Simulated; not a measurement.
# MoH3: what a guessed cell relaxes into, part 4 of 4

The task: take a trial cell of MoH3 to zero force and stress.

DFT PBE, scalar-relativistic, plane waves, PAW.

**7. A look at that input**

The program finished normally, with warnings (given moment on shells, seeded moment not kept). Its log warns: «where an SCF of this run starts from atoms to list the orders of its open shells, H (sites 0, 1, 2, from 0) starts with 1.00 μB on its 1s shell ...»

In the input, magnetization.spin_polarized is true; magnetization.initial_magnetization is 7. A typed moment is only a start; here the run ends at the energy of the run without it (within 1 meV an atom), so the result stands.

No remedy is needed.

| run | ending | energy change | pressure (GPa) | gap (eV) | force (eV/Å) | cycles | time |
| --- | --- | --- | --- | --- | --- | --- | --- |
| step 5 | converged | 0 | 0.0 | 0.00 | 0.00 | - | 27 s |
| altered | converged | 0.0 meV/atom | 0.0 | 0.00 | 0.00 | 13 | 15 s |

With the changed spin polarisation the energy stays within 0.5 meV/atom: no moment survives, so both runs end on the same non-magnetic state.

**8. What came out**

This closing draws on all 4 parts. Changes of volume or cell count from the first structure of part 1.

```
                                                              quantity                                                                       value
                                symmetry at the end (tolerance 0.05 Å)                                                 space group P-3m1 (No. 164)
                                                     conventional cell  a = 2.923 Å, b = 2.923 Å, c = 3.785 Å, α = 90.00°, β = 90.00°, γ = 120.00°
                                                                volume                                                                7.00 Å³/atom
energy over the elements (uncorrected; H, N, O, F and Cl as molecules)                                                               +0.18 eV/atom
                                                       gap on the mesh                                                                none (metal)
```

The space group P-3m1 (No. 164) is kept, and the volume per atom shrinks by 36.7 % from the first guess. The formation energy is positive, so the separate elements lie lower. No finished test with a distortion of lower symmetry is shown, so the end may be a saddle point. Other magnetic orders were not searched.

Timing: 5 of the runs behind this (inputs of 4 atoms) needed 0.6 to 27 s of wall time each (median 4.6 s), on one thread of AMD EPYC 9R14 (Zen 4). For example: PBE single point (2 runs), 0.6 to 1.5 s each; PBE cell relaxation (2 runs), 4.6 to 27 s each. Launch command: `dft run input.yaml --threads 1 --pin off --max-ram 2560MiB --backend cpu --events-out ev --progress --plain --runs-dir out`. Each time covers all that its run computed. The hosts were shared with other jobs. The program was a development build.
